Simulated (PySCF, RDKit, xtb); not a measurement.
# ZnSiPH3: from the formula to a structure, part 3 of 3

Given the formula ZnSiPH3 and nothing else, which arrangement of the atoms is the most stable in the gas at 298.15 K, and what are its properties?

xtb, the unnamed code and PySCF; isolated molecules. The steps go on from the part before.

### Step 11. Density, orbitals and dipole (PBE0/def2-TZVPD)

Contents of input.py:

```python
from pyscf import gto, dft

molecule = gto.Mole()
molecule.atom = '''
P   -0.421636   0.337708  -2.204805
Si  -0.727595   2.372325  -2.056815
Zn  -0.576127   0.211612   0.064041
H   -0.769051   3.278492  -3.243054
H   -0.940269   3.192947  -0.819525
H   -0.678726   0.083719   1.603852
'''
molecule.basis = 'def2-tzvpd'
molecule.verbose = 3
molecule.max_memory = 3720
molecule.build()

calc0 = dft.RKS(molecule, xc='pbe0')
calc0 = calc0.density_fit(auxbasis='def2-universal-jkfit')
calc0.grids.level = 3
calc0.max_cycle = 100
calc0.conv_tol = 1e-09
calc0.kernel()
if not calc0.converged:
    calc0 = calc0.newton().run(calc0.mo_coeff, calc0.mo_occ)

energy = calc0.e_tot
print('Final energy', energy)
grad = calc0.nuc_grad_method().kernel()
calc0.analyze()
```

Launch:

```bash
OMP_NUM_THREADS=2 python input.py
```

Output:

```text
converged SCF energy = -2411.53774682299
Final energy -2411.537746822989
--------------- DFRKS gradients ---------------
         x                y                z
0 P     0.0005036817    -0.0025772761    -0.0021358205
1 Si     0.0000135166     0.0004037613    -0.0009603918
2 Zn     0.0000426274    -0.0005184210     0.0015233493
3 H    -0.0000546422     0.0014415738    -0.0020175967
4 H    -0.0003935160     0.0013974246     0.0024990703
5 H    -0.0001127126    -0.0001424222     0.0010966805
----------------------------------------------
**** MO energy ****
MO #1   energy= -347.622347114788  occ= 2
MO #2   energy= -77.1944275957157  occ= 2
MO #3   energy= -66.2767513404366  occ= 2
MO #4   energy= -42.3650178850114  occ= 2
MO #5   energy= -37.3059913571959  occ= 2
MO #6   energy= -37.305851799689   occ= 2
MO #7   energy= -37.3035728607668  occ= 2
MO #8   energy= -6.5919907729281   occ= 2
MO #9   energy= -5.35708050961394  occ= 2
MO #10  energy= -4.90748107669764  occ= 2
MO #11  energy= -4.72704863595746  occ= 2
MO #12  energy= -4.72608988254547  occ= 2
MO #13  energy= -4.72479148140417  occ= 2
MO #14  energy= -3.69401678967801  occ= 2
MO #15  energy= -3.68889387896284  occ= 2
MO #16  energy= -3.68814342845072  occ= 2
MO #17  energy= -3.28356765744169  occ= 2
MO #18  energy= -3.28308114105422  occ= 2
MO #19  energy= -3.27854069589571  occ= 2
MO #20  energy= -0.638583144902251 occ= 2
MO #21  energy= -0.546963835739372 occ= 2
MO #22  energy= -0.536581496583776 occ= 2
MO #23  energy= -0.536554708475506 occ= 2
MO #24  energy= -0.533983091637711 occ= 2
MO #25  energy= -0.533655802236863 occ= 2
MO #26  energy= -0.499153173173998 occ= 2
MO #27  energy= -0.393046731282567 occ= 2
MO #28  energy= -0.343158563979811 occ= 2
MO #29  energy= -0.313780480925503 occ= 2
MO #30  energy= -0.264952578517524 occ= 2
MO #31  energy= -0.256919591249964 occ= 2
MO #32  energy= -0.0846467758872382 occ= 0
MO #33  energy= -0.0323420799645677 occ= 0
MO #34  energy= -0.0184735612375855 occ= 0
MO #35  energy= -0.00914579845612555 occ= 0
MO #36  energy= 0.00244977095595505 occ= 0
MO #37  energy= 0.0254713830048891 occ= 0
MO #38  energy= 0.0304045444096478 occ= 0
MO #39  energy= 0.0368279661651012 occ= 0
MO #40  energy= 0.0419468358410419 occ= 0
MO #41  energy= 0.0634664832307266 occ= 0
MO #42  energy= 0.0817987041126248 occ= 0
MO #43  energy= 0.0864511107619499 occ= 0
MO #44  energy= 0.0885151887330181 occ= 0
MO #45  energy= 0.10193028365515   occ= 0
MO #46  energy= 0.108640301750407  occ= 0
MO #47  energy= 0.108847211892877  occ= 0
MO #48  energy= 0.134403085454763  occ= 0
MO #49  energy= 0.146107928382596  occ= 0
MO #50  energy= 0.155747752388842  occ= 0
MO #51  energy= 0.161133146456949  occ= 0
MO #52  energy= 0.174232440561518  occ= 0
MO #53  energy= 0.183794109909091  occ= 0
MO #54  energy= 0.200007314276771  occ= 0
MO #55  energy= 0.208159509334259  occ= 0
MO #56  energy= 0.217488490288048  occ= 0
MO #57  energy= 0.224340386351414  occ= 0
MO #58  energy= 0.239807775922856  occ= 0
MO #59  energy= 0.249992888627275  occ= 0
MO #60  energy= 0.25884453463749   occ= 0
MO #61  energy= 0.265614014757481  occ= 0
MO #62  energy= 0.270098655533288  occ= 0
MO #63  energy= 0.289099039059109  occ= 0
MO #64  energy= 0.297398010296711  occ= 0
MO #65  energy= 0.297805921022431  occ= 0
MO #66  energy= 0.311085207532282  occ= 0
MO #67  energy= 0.31291956803981   occ= 0
MO #68  energy= 0.329177184943751  occ= 0
MO #69  energy= 0.335990738792566  occ= 0
MO #70  energy= 0.359177558303004  occ= 0
MO #71  energy= 0.362214132723083  occ= 0
MO #72  energy= 0.369485821282469  occ= 0
MO #73  energy= 0.385947481022712  occ= 0
MO #74  energy= 0.39302380108142   occ= 0
MO #75  energy= 0.406211142607968  occ= 0
MO #76  energy= 0.417830100356616  occ= 0
MO #77  energy= 0.440077008334597  occ= 0
MO #78  energy= 0.440837453879977  occ= 0
MO #79  energy= 0.467272950360204  occ= 0
MO #80  energy= 0.48525714383625   occ= 0
MO #81  energy= 0.510702681656816  occ= 0
MO #82  energy= 0.522977870729571  occ= 0
MO #83  energy= 0.52765124809007   occ= 0
MO #84  energy= 0.536220100285719  occ= 0
MO #85  energy= 0.558342011151111  occ= 0
MO #86  energy= 0.560452739236157  occ= 0
MO #87  energy= 0.596529490857071  occ= 0
MO #88  energy= 0.631151307925354  occ= 0
MO #89  energy= 0.656867792698229  occ= 0
MO #90  energy= 0.723476843105379  occ= 0
MO #91  energy= 0.759703721050853  occ= 0
MO #92  energy= 0.782356149320771  occ= 0
MO #93  energy= 0.884681092329181  occ= 0
MO #94  energy= 0.990446777252817  occ= 0
MO #95  energy= 1.01482712713789   occ= 0
MO #96  energy= 1.05293467234862   occ= 0
MO #97  energy= 1.05739774291531   occ= 0
MO #98  energy= 1.08982291567379   occ= 0
MO #99  energy= 1.09494833852439   occ= 0
MO #100 energy= 1.1295579284998    occ= 0
MO #101 energy= 1.16817113706001   occ= 0
MO #102 energy= 1.17150336076881   occ= 0
MO #103 energy= 1.18197305290458   occ= 0
MO #104 energy= 1.20013115793268   occ= 0
MO #105 energy= 1.23726000743114   occ= 0
MO #106 energy= 1.2642123966811    occ= 0
MO #107 energy= 1.27036900516986   occ= 0
MO #108 energy= 1.29263383515098   occ= 0
MO #109 energy= 1.3005002156579    occ= 0
MO #110 energy= 1.31525435104856   occ= 0
MO #111 energy= 1.40103134418058   occ= 0
MO #112 energy= 1.42246737519674   occ= 0
MO #113 energy= 1.43469840902081   occ= 0
MO #114 energy= 1.44471801779715   occ= 0
MO #115 energy= 1.47409861974927   occ= 0
MO #116 energy= 1.4760382589333    occ= 0
MO #117 energy= 1.52054062256764   occ= 0
MO #118 energy= 1.52511903346125   occ= 0
MO #119 energy= 1.53185726111517   occ= 0
MO #120 energy= 1.59509929146699   occ= 0
MO #121 energy= 1.63567302855885   occ= 0
MO #122 energy= 1.64887163448435   occ= 0
MO #123 energy= 1.66807783816733   occ= 0
MO #124 energy= 1.77590927243385   occ= 0
MO #125 energy= 1.80093931297511   occ= 0
MO #126 energy= 1.83190356196496   occ= 0
MO #127 energy= 1.86108393530654   occ= 0
MO #128 energy= 1.87171731056509   occ= 0
MO #129 energy= 1.88080254754308   occ= 0
MO #130 energy= 1.89826243548141   occ= 0
MO #131 energy= 1.95309175972733   occ= 0
MO #132 energy= 1.9912103957711    occ= 0
MO #133 energy= 2.22219190958277   occ= 0
MO #134 energy= 2.28626153971034   occ= 0
MO #135 energy= 2.39729784372482   occ= 0
MO #136 energy= 2.4238023718427    occ= 0
MO #137 energy= 2.4868684821341    occ= 0
MO #138 energy= 2.5248072938035    occ= 0
MO #139 energy= 2.56724262156866   occ= 0
MO #140 energy= 2.61947718762062   occ= 0
MO #141 energy= 2.88318333291048   occ= 0
MO #142 energy= 2.96742270865633   occ= 0
MO #143 energy= 3.03305588276519   occ= 0
MO #144 energy= 4.21201648260286   occ= 0
MO #145 energy= 4.82913964021731   occ= 0
MO #146 energy= 4.85382905628086   occ= 0
MO #147 energy= 4.94634864537267   occ= 0
MO #148 energy= 4.97274809650457   occ= 0
MO #149 energy= 5.329833799059     occ= 0
MO #150 energy= 6.06251721495637   occ= 0
MO #151 energy= 6.29678120243514   occ= 0
MO #152 energy= 6.41782986080846   occ= 0
MO #153 energy= 6.51521446658685   occ= 0
MO #154 energy= 6.51557969577694   occ= 0
MO #155 energy= 6.52043169708415   occ= 0
MO #156 energy= 6.52409028625577   occ= 0
MO #157 energy= 6.53029346659354   occ= 0
MO #158 energy= 6.53239372837692   occ= 0
MO #159 energy= 6.59692733046435   occ= 0
MO #160 energy= 7.40365827674583   occ= 0
MO #161 energy= 7.66039866205395   occ= 0
MO #162 energy= 7.67809467867475   occ= 0
MO #163 energy= 10.5819250745033   occ= 0
MO #164 energy= 13.9295549464219   occ= 0
 ** Mulliken atomic charges  **
charge of    0P =     -0.68604
charge of    1Si =      0.27844
charge of    2Zn =      0.95777
charge of    3H =     -0.06731
charge of    4H =     -0.08373
charge of    5H =     -0.39913
Dipole moment(X, Y, Z, Debye): -0.18192,  1.15932,  0.24444
```

Run time: 40 s. Hardware: 2 threads of AMD EPYC (Zen 3), shared host; peak memory 1.4 GiB.

### Step 12. Electronic excitations (TD-B3LYP/def2-SVPD)

An in-house driver calls PySCF's response routines at TD-B3LYP/def2-SVPD; it has no typed input.

Output:

```text
coarse grid: 27680 points
cycle   1  E = -2411.5952597340  dE = -2.514e-01  |g| = 5.785e-01  |ddm| = 2.642e+00
cycle   2  E = -2411.4297960723  dE =  1.655e-01  |g| = 9.744e-01  |ddm| = 1.803e+00
cycle   3  E = -2411.6533715415  dE = -2.236e-01  |g| = 1.434e-01  |ddm| = 1.321e+00
cycle   4  E = -2411.6611942318  dE = -7.823e-03  |g| = 5.129e-02  |ddm| = 2.701e-01
cycle   5  E = -2411.6620348092  dE = -8.406e-04  |g| = 5.761e-03  |ddm| = 7.305e-02
cycle   6  E = -2411.6620474081  dE = -1.260e-05  |g| = 1.083e-03  |ddm| = 1.191e-02
cycle   7  E = -2411.6620478915  dE = -4.835e-07  |g| = 4.970e-04  |ddm| = 2.818e-03
final grid: 53008 points
cycle   8  E = -2411.6620134950  dE =  6.518e-08  |g| = 6.678e-04  |ddm| = 2.065e-03
cycle   9  E = -2411.6620133322  dE =  1.627e-07  |g| = 1.010e-03  |ddm| = 2.586e-03
cycle  10  E = -2411.6620136787  dE = -3.465e-07  |g| = 1.477e-04  |ddm| = 1.432e-03
cycle  11  E = -2411.6620136830  dE = -4.230e-09  |g| = 1.094e-05  |ddm| = 1.526e-04
cycle  12  E = -2411.6620136830  dE = -5.821e-11  |g| = 4.944e-06  |ddm| = 2.285e-05
converged SCF energy = -2411.6620136830

Static polarisability (au): isotropic 88.038, principal 62.877 88.201 113.037

Singlet excitations
state   eV       nm        f      main configurations
  1   3.4849    355.8   0.00044   H-1->L 0.99
  2   4.1643    297.7   0.12439   H->L 0.90
  3   4.7694    260.0   0.00016   H->L+1 0.98
  4   4.8320    256.6   0.00066   H-2->L 0.94
  5   5.0496    245.5   0.00831   H-1->L+1 0.90
  6   5.3534    231.6   0.00284   H->L+2 0.75, H-1->L+3 0.16
  7   5.3750    230.7   0.00004   H-1->L+2 0.95
  8   5.4129    229.1   0.04714   H->L+3 0.95

Triplet excitations (Tamm-Dancoff, eV): 2.4001 3.1666 4.2630
```

It took 17 s on 2 threads of AMD EPYC (Zen 3), shared host; peak memory 0.41 GiB.

The roots found:

```
excited state  energy (eV)  strength
            1        3.485    0.0004
            2        4.164    0.1244
            3        4.769    0.0002
            4        4.832    0.0007
            5        5.050    0.0083
            6        5.353    0.0028
            7        5.375    0.0000
            8        5.413    0.0471
```

### Step 13. NMR shieldings (GIAO PBE0/pcSseg-1)

An in-house driver calls PySCF's response routines at GIAO PBE0/pcSseg-1; it has no typed input.

Output:

```text
coarse grid: 27680 points
cycle   1  E = -2411.2028396881  dE = -2.804e-01  |g| = 9.837e-01  |ddm| = 2.497e+00
cycle   2  E = -2410.9677003690  dE =  2.351e-01  |g| = 1.809e+00  |ddm| = 1.686e+00
cycle   3  E = -2411.2945715927  dE = -3.269e-01  |g| = 7.579e-02  |ddm| = 1.235e+00
cycle   4  E = -2411.2930657436  dE =  1.506e-03  |g| = 1.017e-01  |ddm| = 2.527e-01
cycle   5  E = -2411.2966386056  dE = -3.573e-03  |g| = 1.179e-02  |ddm| = 1.541e-01
cycle   6  E = -2411.2966721089  dE = -3.350e-05  |g| = 1.814e-03  |ddm| = 1.611e-02
cycle   7  E = -2411.2966730829  dE = -9.740e-07  |g| = 6.235e-04  |ddm| = 3.890e-03
final grid: 53008 points
cycle   8  E = -2411.2966694668  dE =  6.149e-09  |g| = 6.430e-04  |ddm| = 2.006e-03
cycle   9  E = -2411.2966693420  dE =  1.248e-07  |g| = 8.454e-04  |ddm| = 2.170e-03
cycle  10  E = -2411.2966695989  dE = -2.569e-07  |g| = 2.263e-04  |ddm| = 1.446e-03
cycle  11  E = -2411.2966696176  dE = -1.864e-08  |g| = 8.991e-06  |ddm| = 3.532e-04
cycle  12  E = -2411.2966696176  dE = -2.183e-11  |g| = 3.335e-06  |ddm| = 1.300e-05
converged SCF energy = -2411.2966696176

GIAO shielding tensors (ppm)
atom      isotropic    diamagn.    paramagn.     s11        s22        s33       span
  0 P      190.423     969.286    -778.862   -291.249     70.844    791.674   1082.922
  1 Si     170.064     880.804    -710.740   -277.034    386.540    400.685    677.719
  2 Zn    1593.891    2522.046    -928.155   1140.812   1199.877   2440.984   1300.171
  3 H       24.109      27.324      -3.216     19.705     22.242     30.379     10.673
  4 H       24.228      29.377      -5.149     19.561     21.198     31.925     12.364
  5 H       26.031      28.148      -2.117     18.618     18.963     40.513     21.894
```

It took 15 s on 2 threads of AMD EPYC (Zen 3), shared host; peak memory 0.57 GiB.

Isotropic shieldings, averaged over atoms that the bond graph makes equivalent (absolute, not shifts):

```
 atoms  shielding (ppm)
    P1            190.4
   Si2            170.1
   Zn3           1593.9
H4, H5            24.17
    H6            26.03
```

### Step 14. The cation at the same geometry (PBE0/def2-TZVPD)

Contents of calc.py:

```python
from pyscf import gto, dft

molecule = gto.M(
    atom='''
P   -0.421636   0.337708  -2.204805
Si  -0.727595   2.372325  -2.056815
Zn  -0.576127   0.211612   0.064041
H   -0.769051   3.278492  -3.243054
H   -0.940269   3.192947  -0.819525
H   -0.678726   0.083719   1.603852
''',
    verbose=3,
    max_memory=3720,
    spin=1,
    basis='def2-tzvpd',
    charge=1,
)

ks = dft.UKS(molecule, xc='pbe0')
ks = ks.density_fit(auxbasis='def2-universal-jkfit')
ks.max_cycle = 100
ks.conv_tol = 1e-09
ks.grids.level = 3
ks.kernel()
if not ks.converged:
    ks = ks.newton().run(ks.mo_coeff, ks.mo_occ)
for _ in range(3):
    mo, _, stable, _ = ks.stability(return_status=True)
    if stable:
        break
    ks.kernel(ks.make_rdm1(mo, ks.mo_occ))

etot = ks.e_tot
print('Final energy', etot)
```

Launch:

```bash
OMP_NUM_THREADS=2 python calc.py
```

Output:

```text
WARN: HOMO -0.268014848498433 >= LUMO -0.268014848498432

converged SCF energy = -2411.21217435892  <S^2> = 0.75482007  2S+1 = 2.0048143
<class 'pyscf.df.df_jk.DFUKS'> wavefunction is stable in the internal stability analysis
Final energy -2411.2121743589205
```

Run time: 4.3 min. Hardware: 2 threads of AMD EPYC (Zen 3), shared host; peak memory 0.71 GiB.

### Step 15. The anion at the same geometry (PBE0/def2-TZVPD)

Contents of job.py:

```python
from pyscf import gto, dft

mol = gto.M(
    atom=[
    ('P', (-0.421636, 0.337708, -2.204805)),
    ('Si', (-0.727595, 2.372325, -2.056815)),
    ('Zn', (-0.576127, 0.211612, 0.064041)),
    ('H', (-0.769051, 3.278492, -3.243054)),
    ('H', (-0.940269, 3.192947, -0.819525)),
    ('H', (-0.678726, 0.083719, 1.603852)),
],
    charge=-1,
    spin=1,
    verbose=3,
    basis='def2-tzvpd',
    max_memory=3720,
)

mf = dft.UKS(mol, xc='pbe0')
mf = mf.density_fit(auxbasis='def2-universal-jkfit')
mf.conv_tol = 1e-09
mf.grids.level = 3
mf.max_cycle = 100
mf.kernel()
if not mf.converged:
    mf = mf.newton().run(mf.mo_coeff, mf.mo_occ)
for _ in range(3):
    mo, _, stable, _ = mf.stability(return_status=True)
    if stable:
        break
    mf.kernel(mf.make_rdm1(mo, mf.mo_occ))

e_tot = mf.e_tot
print('Final energy', e_tot)
```

Launch:

```bash
OMP_NUM_THREADS=2 python job.py
```

Output:

```text
WARN: HOMO -0.112625222839648 >= LUMO -0.112625222839648

converged SCF energy = -2411.56241090676  <S^2> = 0.75689092  2S+1 = 2.0068791
<class 'pyscf.df.df_jk.DFUKS'> wavefunction is stable in the internal stability analysis
Final energy -2411.562410906761
```

Run time: 3.4 min. Hardware: 2 threads of AMD EPYC (Zen 3), shared host; peak memory 0.71 GiB.

### Step 16. The triplet at the same geometry (PBE0/def2-TZVPD)

Contents of calc.py:

```python
from pyscf import gto, dft

mol = gto.M(
    atom=[
    ('P', (-0.421636, 0.337708, -2.204805)),
    ('Si', (-0.727595, 2.372325, -2.056815)),
    ('Zn', (-0.576127, 0.211612, 0.064041)),
    ('H', (-0.769051, 3.278492, -3.243054)),
    ('H', (-0.940269, 3.192947, -0.819525)),
    ('H', (-0.678726, 0.083719, 1.603852)),
],
    basis='def2-tzvpd',
    spin=2,
    max_memory=3720,
    verbose=3,
)

mf = dft.UKS(mol)
mf.xc = 'pbe0'
mf = mf.density_fit(auxbasis='def2-universal-jkfit')
mf.conv_tol = 1e-09
mf.max_cycle = 100
mf.grids.level = 3
mf.kernel()
if not mf.converged:
    mf = mf.newton().run(mf.mo_coeff, mf.mo_occ)
for _ in range(3):
    mo, _, stable, _ = mf.stability(return_status=True)
    if stable:
        break
    mf.kernel(mf.make_rdm1(mo, mf.mo_occ))

e_tot = mf.e_tot
print('E = %.10f Eh' % e_tot)
```

Launch:

```bash
OMP_NUM_THREADS=2 python calc.py
```

Output:

```text
WARN: HOMO -0.112625222839648 >= LUMO -0.268014848498433

WARN: HOMO -0.164936853122127 >= LUMO -0.178107342896546

WARN: HOMO -0.168046842588677 >= LUMO -0.175634213391982

WARN: HOMO -0.168596247587082 >= LUMO -0.168611827111675

converged SCF energy = -2411.45349616707  <S^2> = 2.013856  2S+1 = 3.0092231
<class 'pyscf.df.df_jk.DFUKS'> wavefunction is stable in the internal stability analysis
E = -2411.4534961671 Eh
```

Run time: 3.6 min. Hardware: 2 threads of AMD EPYC (Zen 3), shared host; peak memory 0.71 GiB.

### Step 17. Stability of the closed-shell solution (PBE0/def2-SVP)

Contents of calc.py:

```python
from pyscf import gto, dft

mol = gto.Mole()
mol.atom = [
    ('P', (-0.421636, 0.337708, -2.204805)),
    ('Si', (-0.727595, 2.372325, -2.056815)),
    ('Zn', (-0.576127, 0.211612, 0.064041)),
    ('H', (-0.769051, 3.278492, -3.243054)),
    ('H', (-0.940269, 3.192947, -0.819525)),
    ('H', (-0.678726, 0.083719, 1.603852)),
]
mol.basis = 'def2-svp'
mol.charge = 0
mol.verbose = 3
mol.max_memory = 3720
mol.build()

calc0 = dft.RKS(mol)
calc0.xc = 'pbe0'
calc0 = calc0.density_fit(auxbasis='def2-universal-jkfit')
calc0.grids.level = 3
calc0.max_cycle = 100
calc0.kernel()
if not calc0.converged:
    calc0 = calc0.newton().run(calc0.mo_coeff, calc0.mo_occ)

etot = calc0.e_tot
print('E = %.10f Eh' % etot)
mo_i, mo_e, stable_i, stable_e = calc0.stability(internal=True, external=True, return_status=True)
print('stable: internal', stable_i, 'external', stable_e)
```

Launch:

```bash
OMP_NUM_THREADS=2 python calc.py
```

Output:

```text
converged SCF energy = -2411.05908078515
E = -2411.0590807851 Eh
<class 'pyscf.df.df_jk.DFRKS'> wavefunction is stable in the internal stability analysis
<class 'pyscf.df.df_jk.DFRKS'> wavefunction is stable in the real -> complex stability analysis
<class 'pyscf.df.df_jk.DFRKS'> wavefunction is stable in the RHF/RKS -> UHF/UKS stability analysis
stable: internal True external True
```

Run time: 62 s. Hardware: 2 threads of AMD EPYC (Zen 3), shared host; peak memory 0.47 GiB.

### Step 18. What came out

This closing draws on all 3 parts.

| quantity | value |
| --- | --- |
| lowest structure found | [SiH2]=[P][ZnH], singlet |
| next finalist | P=[SiH][ZnH], singlet, 8.1 kcal/mol higher in G |
| share at equilibrium, among the finalists | 100.0 % |
| funnel | 31 starts, 17 minima at GFN2-xTB from these starts (22 with those found later), 13 screening runs, 2 rescued, 4 relaxed, 3 ranked |
| lowest excitation (TD-B3LYP/def2-SVPD) | 3.48 eV (f = 0.000) |
| strongest of the states computed, same level | 4.16 eV (f = 0.124) |
| lowest triplet excitation, same level, Tamm-Dancoff | 2.40 eV |

In words: `[SiH2]=[P][ZnH]` comes out lowest. Among the finalists first place is clear (8.1 kcal/mol); structures outside the list aren't covered. r2SCAN-D4/def2-SVP, PBE0-D4/def2-SVP, HF/def2-SVP and MP2/def2-SVP already put its bonding pattern lowest among the structures in one piece. 2 minima inside the window were never screened. Lowest found is not proven lowest: the search is finite, and each finalist counts with one conformer. Patterns outside the rules of the enumeration were met only by chance. The lowest isomer need not be the one that is made and kept in a bottle, which depends on barriers.
